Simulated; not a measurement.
# Mg5Zn: which structure is lowest, part 2 of 4

Which of 2 starting structures gives the lowest energy for Mg5Zn? Each is relaxed alike.

DFT PBE, scalar-relativistic, plane waves, PAW. The steps go on from the part before.

## Step 4: Full relaxation (candidate A)

The input, input.yaml:

```yaml
crystal:
  lattice:
    - [5.76786966, 0.0, 0.0]
    - [-2.88393483, 4.9951216513, 0.0]
    - [0.0, 0.0, 5.173612849]
  atoms:
    - { symbol: Mg, position: [0.3333333333, 0.6666666667, 0.0] }
    - { symbol: Mg, position: [0.6666666667, 0.3333333333, 0.0] }
    - { symbol: Mg, position: [0.5, 0.0, 0.5] }
    - { symbol: Mg, position: [0.5, 0.5, 0.5] }
    - { symbol: Mg, position: [0.0, 0.5, 0.5] }
    - { symbol: Zn, position: [0.0, 0.0, 0.0] }
basis:
  ecutwfc: 420
kpoints:
  mp_grid: { grid: [6, 6, 8] }
hamiltonian:
  xc: pbe
scf:
  occupations: { method: gaussian, width: 0.1 }
output:
  forces: true
  stress: true
  eigenvalues: true
  write_density: true
  write_potential: true
  elf: true
  volumetric_format: npy
relax:
  adjacent_minimum: "off"
  f_tol: 0.01
  max_steps: 80
  cell: { stress_tol: 0.05 }
```

Command:

```
$ dft run input.yaml --threads 1 --pin off --max-ram 2560MiB --backend cpu --events-out ev --progress --plain --runs-dir out
```

Standard output:

```text
Warning: RAYON_NUM_THREADS=1 ignored (pool sized by the plan → 1); use --threads N
Engine: dft, aarch64-unknown-linux-gnu
Pseudopotentials: kind: paw
Pseudopotential: Mg, paw, valence charge 10, recommended cutoff 420 eV (normal), Mg.paw
Pseudopotential: Zn, paw, valence charge 12, recommended cutoff 420 eV (normal), Zn.paw
Functional definition: PBE
  parameter kappa = 0.804
  parameter beta = 0.06672455060314922
  exchange = pbe_x(kappa = kappa, mu = beta*pi^2/3)
  correlation = pbe_c(beta = beta)
Crystal: 6 atoms, lattice volume = 149.058 Å³
Basis set: ecut = 420 eV, 2909 PW (Γ), exchange–correlation on 80×80×72 points (8 copies of the dense FFT grid, shifted against one another)
Bands: 38, of which v1, the nominal top of the filled ones, is band 31 counted from 1 (30 counted from 0)
Symmetry: 24 space group operations
Space group: P6/mmm (ITA 191), of the structure as read, at distance tolerance 5.3e-5 Å
k-points: 35 of 288
Non-local potential: Mg, projectors of the file, l = 0: 3, l = 1: 2, l = 2: 1
Non-local potential: Zn, projectors of the file, l = 0: 2, l = 1: 2, l = 2: 3, l = 3: 1
PAW form: soft (Blöchl's): semilocal exchange-correlation on the pseudo side does not see the compensation charge
PAW one-centre angular grid: Mg, 110 points (default); XC on 64 Gauss nodes
PAW one-centre angular grid: Zn, 590 points (default); XC on 64 Gauss nodes
Initial density: superposition of atomic densities (neutral atoms: chi_scale 0, normalization atom), corrected by the library's trained network
Initial wavefunctions: pseudopotential atomic-orbital guess
Functional: x = pbe(κ = 0.804, μ = 0.2195149727645171), c = pbe(β = 0.06672455060314922)
SCF iter   1: F=—  HF=-12936.535008 eV  |F-HF|=—  |Δ(HF+E_count)|=         —  Δρ=1.19e-3  dr2=9.96e-3  ethr=1.77e-3  ⟨swp⟩=9.7  Hψ=6694  notcnv=0  defer=1
preconditioner: auto → Kerker (q_TF=auto, 2.357 Å⁻¹)  [metal: Δε(μ)=0.012 eV  Ē_g=6.928 eV  σ=0.100 eV  W_gap=0.07  n_scr=26 (ndim 8)  ℏωp=14.3 eV  f_vac=0.000  D(μ)=2.86/eV (n_scr^D=20)]
SCF iter   2: F=—  HF=-12936.533858 eV  |F-HF|=—  |Δ(HF+E_count)|=   1.15e-3  Δρ=8.43e-4  dr2=4.52e-3  ethr=1.61e-5  ⟨swp⟩=1.3  Hψ=1646  notcnv=0  defer=2
SCF iter   3: F=—  HF=-12936.533239 eV  |F-HF|=—  |Δ(HF+E_count)|=   6.19e-4  Δρ=8.26e-4  dr2=1.10e-3  ethr=7.30e-6  ⟨swp⟩=2.0  Hψ=1657  notcnv=0  defer=2
SCF iter   4: F=—  HF=-12936.532695 eV  |F-HF|=—  |Δ(HF+E_count)|=   5.44e-4  Δρ=1.15e-4  dr2=4.18e-5  ethr=1.77e-6  ⟨swp⟩=2.0  Hψ=1660  notcnv=0  defer=2
SCF iter   5: F=—  HF=-12936.532729 eV  |F-HF|=—  |Δ(HF+E_count)|=   3.38e-5  Δρ=4.96e-5  dr2=7.29e-6  ethr=6.75e-8  ⟨swp⟩=2.0  Hψ=1475  notcnv=0  defer=2
SCF iter   6: F=—  HF=-12936.532728 eV  |F-HF|=—  |Δ(HF+E_count)|=   1.21e-6  Δρ=1.32e-5  dr2=4.36e-7  ethr=1.18e-8  ⟨swp⟩=2.0  Hψ=1659  notcnv=0  defer=2
SCF iter   7: F=-12936.532728 eV  HF=-12936.532728 eV  |F-HF|=1.74e-8  |Δ(HF+E_count)|=   7.01e-9  Δρ=5.30e-6  dr2=5.65e-8  ethr=1.61e-10  ⟨swp⟩=12.7  Hψ=8995  notcnv=0
SCF 1 converged in 7 iterations: F = -12936.532728 eV  dr2 = 5.65e-8
relax step   1: F+E_penalty+E_count = -12936.53272787 eV  Δ(F+E_penalty+E_count) = +0.000e0 eV  max|allowed force component| = 1.156e-17 eV/Å  Δτ_max = 0.0000 Å  P = +0.075 GPa  Ω = 149.058 Å³  (7 SCF iters, dr2 threshold 1.00e-7 eV, accepted)
Crystal: 6 atoms, lattice volume = 149.327 Å³
Initial density: handed on by an earlier stage of this run
Initial wavefunctions: those handed on with the density
iter 1 solved again at ethr=2.93e-8 eV; its pass at ethr=3.10e-3 eV (dr2=1.81e-5 eV) is discarded
SCF iter   1: F=—  HF=-12936.532901 eV  |F-HF|=—  |Δ(HF+E_count)|=         —  Δρ=8.72e-5  dr2=2.14e-5  ethr=2.93e-8  ⟨swp⟩=2.0  Hψ=6034  notcnv=0
preconditioner: auto → Kerker (q_TF=auto, 2.356 Å⁻¹)  [metal: Δε(μ)=0.026 eV  Ē_g=6.881 eV  σ=0.100 eV  W_gap=0.14  n_scr=26 (ndim 8)  ℏωp=14.3 eV  f_vac=0.000  D(μ)=2.84/eV (n_scr^D=20)]
SCF iter   2: F=—  HF=-12936.532934 eV  |F-HF|=—  |Δ(HF+E_count)|=   3.29e-5  Δρ=4.30e-5  dr2=5.75e-6  ethr=2.93e-8  ⟨swp⟩=2.0  Hψ=1679  notcnv=0
SCF iter   3: F=—  HF=-12936.532933 eV  |F-HF|=—  |Δ(HF+E_count)|=   1.33e-6  Δρ=3.15e-5  dr2=2.93e-6  ethr=9.28e-9  ⟨swp⟩=2.0  Hψ=1606  notcnv=0
SCF iter   4: F=—  HF=-12936.532932 eV  |F-HF|=—  |Δ(HF+E_count)|=   7.77e-7  Δρ=7.46e-6  dr2=9.32e-8  ethr=4.72e-9  ⟨swp⟩=2.0  Hψ=1717  notcnv=0
SCF iter   5: F=-12936.532932 eV  HF=-12936.532932 eV  |F-HF|=4.62e-9  |Δ(HF+E_count)|=   1.18e-8  Δρ=1.87e-6  dr2=6.89e-9  ethr=6.44e-11  ⟨swp⟩=7.3  Hψ=6918  notcnv=0
SCF 2 converged in 5 iterations: F = -12936.532932 eV  dr2 = 6.89e-9
relax step   2: F+E_penalty+E_count = -12936.53293192 eV  Δ(F+E_penalty+E_count) = -2.040e-4 eV  max|allowed force component| = 2.313e-17 eV/Å  Δτ_max = 0.0000 Å  P = +0.033 GPa  Ω = 149.327 Å³  energy of the carried Pulay correction = -1.682e-5 eV  (5 SCF iters, dr2 threshold 3.99e-8 eV, accepted)
Crystal: 6 atoms, lattice volume = 149.535 Å³
iter 1 solved again at ethr=1.65e-8 eV; its pass at ethr=3.10e-3 eV (dr2=1.03e-5 eV) is discarded
SCF iter   1: F=—  HF=-12936.532936 eV  |F-HF|=—  |Δ(HF+E_count)|=         —  Δρ=6.27e-5  dr2=1.20e-5  ethr=1.65e-8  ⟨swp⟩=2.0  Hψ=6035  notcnv=0
preconditioner: auto → Kerker (q_TF=auto, 2.356 Å⁻¹)  [metal: Δε(μ)=0.030 eV  Ē_g=6.876 eV  σ=0.100 eV  W_gap=0.17  n_scr=26 (ndim 8)  ℏωp=14.2 eV  f_vac=0.000  D(μ)=2.82/eV (n_scr^D=20)]
SCF iter   2: F=—  HF=-12936.532968 eV  |F-HF|=—  |Δ(HF+E_count)|=   3.16e-5  Δρ=3.26e-5  dr2=3.40e-6  ethr=1.65e-8  ⟨swp⟩=2.0  Hψ=1686  notcnv=0
SCF iter   3: F=—  HF=-12936.532967 eV  |F-HF|=—  |Δ(HF+E_count)|=   1.44e-6  Δρ=2.35e-5  dr2=1.69e-6  ethr=5.48e-9  ⟨swp⟩=2.0  Hψ=1605  notcnv=0
SCF iter   4: F=—  HF=-12936.532966 eV  |F-HF|=—  |Δ(HF+E_count)|=   4.54e-7  Δρ=5.12e-6  dr2=4.95e-8  ethr=2.72e-9  ⟨swp⟩=2.0  Hψ=1717  notcnv=0
SCF iter   5: F=-12936.532966 eV  HF=-12936.532966 eV  |F-HF|=2.62e-9  |Δ(HF+E_count)|=   8.59e-9  Δρ=1.46e-6  dr2=4.95e-9  ethr=1.16e-11  ⟨swp⟩=5.0  Hψ=7535  notcnv=0
SCF 3 converged in 5 iterations: F = -12936.532966 eV  dr2 = 4.95e-9
relax step   3: F+E_penalty+E_count = -12936.53296620 eV  Δ(F+E_penalty+E_count) = -3.428e-5 eV  max|allowed force component| = 2.313e-17 eV/Å  Δτ_max = 0.0000 Å  P = -0.000 GPa  Ω = 149.535 Å³  energy of the carried Pulay correction = -2.978e-5 eV  (5 SCF iters, dr2 threshold 7.21e-9 eV, accepted)
Initial wavefunctions: pseudopotential atomic-orbital guess (no wavefunctions were taken with the density)
iter 1 solved again at ethr=1.75e-8 eV; its pass at ethr=3.10e-3 eV (dr2=1.09e-5 eV) is discarded
SCF iter   1: F=—  HF=-12936.532926 eV  |F-HF|=—  |Δ(HF+E_count)|=         —  Δρ=4.93e-5  dr2=7.85e-8  ethr=1.75e-8  ⟨swp⟩=3.3  Hψ=9632  notcnv=0
preconditioner: auto → Kerker (q_TF=auto, 2.356 Å⁻¹)  [metal: Δε(μ)=0.030 eV  Ē_g=6.873 eV  σ=0.100 eV  W_gap=0.17  n_scr=26 (ndim 8)  ℏωp=14.2 eV  f_vac=0.000  D(μ)=2.82/eV (n_scr^D=20)]
SCF iter   2: F=—  HF=-12936.532985 eV  |F-HF|=—  |Δ(HF+E_count)|=   5.92e-5  Δρ=2.51e-5  dr2=2.71e-8  ethr=1.27e-10  ⟨swp⟩=2.0  Hψ=2426  notcnv=0
SCF iter   3: F=—  HF=-12936.532993 eV  |F-HF|=—  |Δ(HF+E_count)|=   8.11e-6  Δρ=4.76e-6  dr2=4.50e-9  ethr=4.38e-11  ⟨swp⟩=2.0  Hψ=1677  notcnv=0
SCF iter   4: F=—  HF=-12936.532993 eV  |F-HF|=—  |Δ(HF+E_count)|=   2.42e-7  Δρ=7.20e-7  dr2=6.37e-10  ethr=7.25e-12  ⟨swp⟩=2.0  Hψ=1698  notcnv=0
SCF iter   5: F=—  HF=-12936.532993 eV  |F-HF|=—  |Δ(HF+E_count)|=   4.26e-9  Δρ=2.28e-7  dr2=2.15e-10  ethr=1.03e-12  ⟨swp⟩=2.0  Hψ=1556  notcnv=0
SCF iter   6: F=-12936.532993 eV  HF=-12936.532993 eV  |F-HF|=5.46e-12  |Δ(HF+E_count)|=  2.55e-11  Δρ=1.08e-7  dr2=3.87e-11  ethr=1.00e-12  ⟨swp⟩=5.3  Hψ=5737  notcnv=0
SCF 4 converged in 6 iterations: F = -12936.532993 eV  dr2 = 3.87e-11
relax step   4: F+E_penalty+E_count = -12936.53299341 eV  Δ(F+E_penalty+E_count) = -2.722e-5 eV  max|allowed force component| = 2.313e-17 eV/Å  Δτ_max = 0.0000 Å  P = -0.000 GPa  Ω = 149.535 Å³  stress off target by 4.30e-4 GPa  SCF on the basis re-selected at this cell (its energy is not comparable with the rows above)  (6 SCF iters)
basis re-selected at this cell: Δ(F+E_penalty+E_count) = -2.722e-5 eV, ΔP = -0.000 GPa vs the last step (what re-selecting the basis moved, of the pressure what is left beyond the Pulay correction that the steps carried, after the strain that the cell walked since its last selection, with what the two solves' SCF thresholds leave and, on support functions, any second-order correction that the steps lacked; it is no measure of the basis error at this ecutwfc). This SCF's stress stands 4.30e-4 GPa from its target on what of the cell is left free (relax.cell.stress_tol is 5.00e-2 GPa) and its largest allowed force component is 2.31e-17 eV/Å (relax.f_tol is 1.00e-2 eV/Å): within both
SCF converged after 6 iterations
Free energy (F): -12936.532993 eV
Harris-Foulkes:  -12936.532993 eV  (|F-HF|=5.46e-12)
Internal energy: -12936.518902 eV  (E = F + TS)
E sigma→0 (E₀):  -12936.525948 eV
Entropy (-TS):   -0.014092 eV (-2.349 meV/atom)
Fermi energy:    4.943008 eV
--- Per-component energies (eV) ---
  E_band       = -1836.557724
  E_kinetic    = 502.339214
  E_local      = -10311.882909  (includes V_loc(G=0)·N_el)
  E_nonlocal   = 1091.855181
  E_hartree    = 3824.722399
  E_xc         = -276.879806
  E_vxc        = -231.874206  (∫ρ·V_xc dr)
  E_paw        = -3289.351354  (= ΣΔE_a)
  E_vpaw       = -536.439729  (= ΣTr[D̂ρ^β])
  E_aug_tail   = -0.000379  (compensation charges beyond the density's cutoff)
  E_ewald      = -4477.321249
  E_smearing   = -0.014092  (= −TS)
  E_closure    = -0.000000  (closes the sum)
  Σ components = -12936.532993   (vs F -12936.532993, Δ=0.00e0)
--- Forces (eV/Å), atoms counted from 1 ---
  atom   1  Mg     0.00000000     0.00000000     0.00000000
  atom   2  Mg    -0.00000000    -0.00000000     0.00000000
  atom   3  Mg     0.00000000    -0.00000000     0.00000000
  atom   4  Mg    -0.00000000     0.00000000     0.00000000
  atom   5  Mg    -0.00000000    -0.00000000     0.00000000
  atom   6  Zn     0.00000000     0.00000000     0.00000000
  max |Σ_I F_I| component: 2.31e-18 eV/Å
--- Stress (GPa, compression-positive) ---
       -0.000430       0.000000      -0.000000
       -0.000000      -0.000430       0.000000
       -0.000000       0.000000       0.000141
  P = ⅓ Tr σ = -0.0002 GPa (-0.002 kbar)
--- Band table (eV; the first three rows and the last of 35) ---
  k-point 0: bands = ["-71.1094", "-71.1031", "-71.1031", "-71.0988", "-71.0985", "-37.8961", "-37.8961", "-37.8861", "-37.8707", "-37.8685", "-37.8606", "-37.8606", "-37.8543", "-37.8543", "-37.8462", "-37.8462", "-37.8441", "-37.8281", "-37.8234", "-37.8234", "-1.8213", "-1.7036", "-1.7036", "-1.6736", "-1.6736", "-1.6306", "3.0967", "3.1350", "3.6143", "4.3122", "4.3122", "4.5715", "4.5715", "5.3887", "7.9426", "9.0161", "9.0161", "9.4432"]
  k-point 1: bands = ["-71.1094", "-71.1031", "-71.1031", "-71.0989", "-71.0985", "-37.8960", "-37.8960", "-37.8869", "-37.8692", "-37.8685", "-37.8616", "-37.8616", "-37.8542", "-37.8542", "-37.8451", "-37.8451", "-37.8433", "-37.8297", "-37.8235", "-37.8235", "-1.7757", "-1.7033", "-1.7033", "-1.6746", "-1.6746", "-1.5875", "2.3034", "3.2012", "4.0948", "4.3942", "4.3942", "4.6562", "4.6562", "5.9202", "7.4237", "8.2663", "8.2663", "8.6530"]
  k-point 2: bands = ["-71.1092", "-71.1031", "-71.1031", "-71.0990", "-71.0985", "-37.8960", "-37.8960", "-37.8888", "-37.8685", "-37.8648", "-37.8638", "-37.8638", "-37.8541", "-37.8541", "-37.8429", "-37.8429", "-37.8414", "-37.8341", "-37.8237", "-37.8237", "-1.7243", "-1.7024", "-1.7024", "-1.6769", "-1.6769", "-1.3745", "1.3005", "3.3868", "4.4630", "4.6389", "4.6389", "4.9082", "4.9082", "6.5917", "7.1872", "7.2756", "7.2756", "7.6300"]
  k-point 34: bands = ["-71.1061", "-71.1061", "-71.1031", "-71.0989", "-71.0989", "-37.8919", "-37.8831", "-37.8831", "-37.8668", "-37.8620", "-37.8620", "-37.8611", "-37.8611", "-37.8533", "-37.8451", "-37.8451", "-37.8406", "-37.8378", "-37.8378", "-37.8281", "-1.6986", "-1.6986", "-1.6916", "-1.6916", "-1.6769", "1.2179", "1.2179", "1.3761", "1.6711", "1.6711", "2.8811", "6.8406", "7.1607", "7.1607", "7.6486", "7.6486", "8.7344", "11.5400"]
--- Relaxed structure (3 steps of the walk, 3 accepted, 1 SCFs on fresh bases) ---
  F+E_penalty+E_count = -12936.53299341 eV   max|allowed force component| = 2.313e-17 eV/Å   (the final SCF, on the basis selected at the relaxed cell)
  cell:  # Å, volume = 149.5352 Å³
    - [5.7803475609014505, 0.0, 0.0]
    - [-2.8901737804507253, 5.005927830444072, 0.0]
    - [0.0, 0.0, 5.167789517605091]
  atoms:
    - { symbol: Mg, position: [0.33333333333333337, 0.6666666666666669, 0.0] }
    - { symbol: Mg, position: [0.6666666666666667, 0.33333333333333337, 0.0] }
    - { symbol: Mg, position: [0.5, -4.06647601404631e-36, 0.5] }
    - { symbol: Mg, position: [0.5, 0.5000000000000001, 0.5] }
    - { symbol: Mg, position: [5.551115123125783e-17, 0.5000000000000001, 0.5] }
    - { symbol: Zn, position: [2.8098781350986242e-37, -7.379900914380342e-36, 0.0] }
```

It took 46 s on 1 thread of Arm Neoverse V1, shared host; peak memory 0.46 GiB.

Step by step:

| step | E - E(step 1) (eV/cell) | largest force component (eV/Å) | pressure (GPa) | volume (Å³) |
| --- | --- | --- | --- | --- |
| 1 | 0.0000 | 0.0000 | 0.08 | 149.06 |
| 2 | -0.0002 | 0.0000 | 0.03 | 149.33 |
| 3 | -0.0002 | 0.0000 | 0.00 | 149.54 |
| 4 | -0.0003 | 0.0000 | 0.00 | 149.54 |

Step 1 is the start. Step 4 repeats the geometry before it on a plane-wave basis chosen anew for that cell, so its energy need not be comparable with the rows above.

|  | before | after | change |
| --- | --- | --- | --- |
| a (Å) | 5.768 | 5.780 | +0.2 % |
| b (Å) | 5.768 | 5.780 | +0.2 % |
| c (Å) | 5.174 | 5.168 | -0.1 % |
| volume (Å³/atom) | 24.84 | 24.92 | +0.3 % |
| shortest distance (Å) | 2.884 | 2.890 | +0.2 % |
| space group (0.01 Å) | P6/mmm | P6/mmm | same |

Forces and stress were held to the start's 24 operations: a distortion of lower symmetry was not tested.

Density in a lattice plane of the grid's cell (edges 5.78 and 5.78 Å, at 0.000 of the third edge), which holds Mg and Zn.

Ten even steps from ' ' (0.07 e/Å³) to '@' (45.81 e/Å³):
```
==..                                        ..==
                                                
                                                
                                                
                ......                          
              ::====..                          
            ..==++--                            
            ..::::                              
                                                
                                                
                                                
                                ::::..          
                              --++==..          
                            ..====::            
                            ......              
                                                
                                                
                                                
====..                                        ..
@@++..                                      ..++
```
Columns run along the first of these edges and rows up along the second, over one cell in 24 and 20 even steps from the bottom left corner. Atoms in the plane (fractional): Mg at (0.33, 0.67), Mg at (0.67, 0.33), Zn at (0.00, 1.00).

ELF in the same plane.

Ten even steps from ' ' (0.00) to '@' (0.53):
```
    ::--==++****##%%%%%%%%%%%%##****++==--..    
..::--==++********==----==++********++==--::    
--====++****++--..........::++******++==--------
==++******==....--==++--....==******++==========
********==....++####%%++....==********++++++++++
******++....**##++++##++..::++##****************
####**--..==##++==**##--..==######************##
%%%%++....**######**--..==##%%%%##**++++++**####
@@@@++....==****==....==%%@@@@##==::....::==**%%
@@@@++::  ........::++%%@@%%++::........  ::++@@
@@%%**==::....::==##@@@@%%==....==****==....++@@
%%####**++++++**##%%%%##==..--**######**....++%%
####************######==..--##**==++##==..--**##
******************##++::..++##++++##**....++****
**++++++++++********==....++%%####++....==******
============++******==....--++==--....==******++
----------==++******++::..........--++****++====
..    ::--==++********++==----==********++==--::
      ..--==++****##%%%%%%%%%%%%##****++==--::  
      ::--==****##%%@@@@@@@@@@%%##****==--::    
```
Columns run along the first of these edges and rows up along the second, over one cell in 24 and 20 even steps from the bottom left corner. Atoms in the plane (fractional): Mg at (0.33, 0.67), Mg at (0.67, 0.33), Zn at (0.00, 1.00).

Both are smooth fields of the valence electrons: close to the nuclei they are not physical.

The highest ELF values outside the cores: 0.76 between the atoms, 1.7 Å from Mg.

## Step 5: Candidate B: Be5Au type (F-43m, No. 216)

Symmetry: F-43m, No. 216, cubic system. The conventional cell has a = 7.871 Å, b = 7.871 Å, c = 7.871 Å, α = 90.00°, β = 90.00°, γ = 90.00°. Mg (site symmetry 3m) has 6 Mg at 2.78 Å as nearest neighbours. Mg (site symmetry -43m) has 12 Mg at 3.26 Å and 4 Zn at 3.41 Å as nearest neighbours. Zn (site symmetry -43m) has 16 Mg at 3.26 to 3.41 Å as nearest neighbours.

```
CELL_PARAMETERS angstrom
0.00000 3.93568 3.93568
3.93568 0.00000 3.93568
3.93568 3.93568 0.00000
ATOMIC_POSITIONS crystal
Mg 0.37500 0.87500 0.37500
Mg 0.37500 0.37500 0.87500
Mg 0.37500 0.37500 0.37500
Mg 0.87500 0.37500 0.37500
Mg 0.75000 0.75000 0.75000
Zn 0.00000 0.00000 0.00000
```

## Step 6: A first look at the start (candidate B)

The input, input.yaml:

```yaml
crystal:
  lattice:
    - [0.0, 3.9356817019, 3.9356817019]
    - [3.9356817019, 0.0, 3.9356817019]
    - [3.9356817019, 3.9356817019, 0.0]
  atoms:
    - { symbol: Mg, position: [0.375, 0.875, 0.375] }
    - { symbol: Mg, position: [0.375, 0.375, 0.875] }
    - { symbol: Mg, position: [0.375, 0.375, 0.375] }
    - { symbol: Mg, position: [0.875, 0.375, 0.375] }
    - { symbol: Mg, position: [0.75, 0.75, 0.75] }
    - { symbol: Zn, position: [0.0, 0.0, 0.0] }
basis:
  ecutwfc: 420
kpoints:
  mp_grid: { grid: [4, 4, 4] }
hamiltonian:
  xc: pbe
scf:
  occupations: { method: gaussian, width: 0.1 }
  lower_state_search: "off"
output:
  forces: true
  stress: true
  eigenvalues: true
```

Command:

```
$ dft run input.yaml --threads 1 --pin off --max-ram 2560MiB --backend cpu --events-out ev --progress --plain --runs-dir out
```

Standard output, cut to the lines that bear on the results:

```text
[...]
SCF converged after 7 iterations
Free energy (F): -12936.804579 eV
[...]
E sigma→0 (E₀):  -12936.797144 eV
Entropy (-TS):   -0.014869 eV (-2.478 meV/atom)
Fermi energy:    6.887833 eV
[...]
--- Forces (eV/Å), atoms counted from 1 ---
  atom   1  Mg     0.03800985    -0.03800985     0.03800985
  atom   2  Mg     0.03800985     0.03800985    -0.03800985
  atom   3  Mg    -0.03800985    -0.03800985    -0.03800985
  atom   4  Mg    -0.03800985     0.03800985     0.03800985
  atom   5  Mg    -0.00000000    -0.00000000     0.00000000
  atom   6  Zn    -0.00000000     0.00000000     0.00000000
[...]
--- Stress (GPa, compression-positive) ---
        4.917891       0.000000      -0.000000
       -0.000000       4.917891       0.000000
       -0.000000       0.000000       4.917891
  P = ⅓ Tr σ = 4.9179 GPa (49.179 kbar)
--- Band table (eV; the first three rows and the last of 8) ---
[...]
```

Wall time 3.2 s (1 thread of Arm Neoverse V1, shared host); peak memory 0.32 GiB.

From the probe: pressure 4.9 GPa, largest force 0.07 eV/Å, gap on this mesh none (metal). With stress or forces this large, a rough relaxation on a coarse mesh goes ahead of the careful one.

(Part 2 of 4 ends here.)
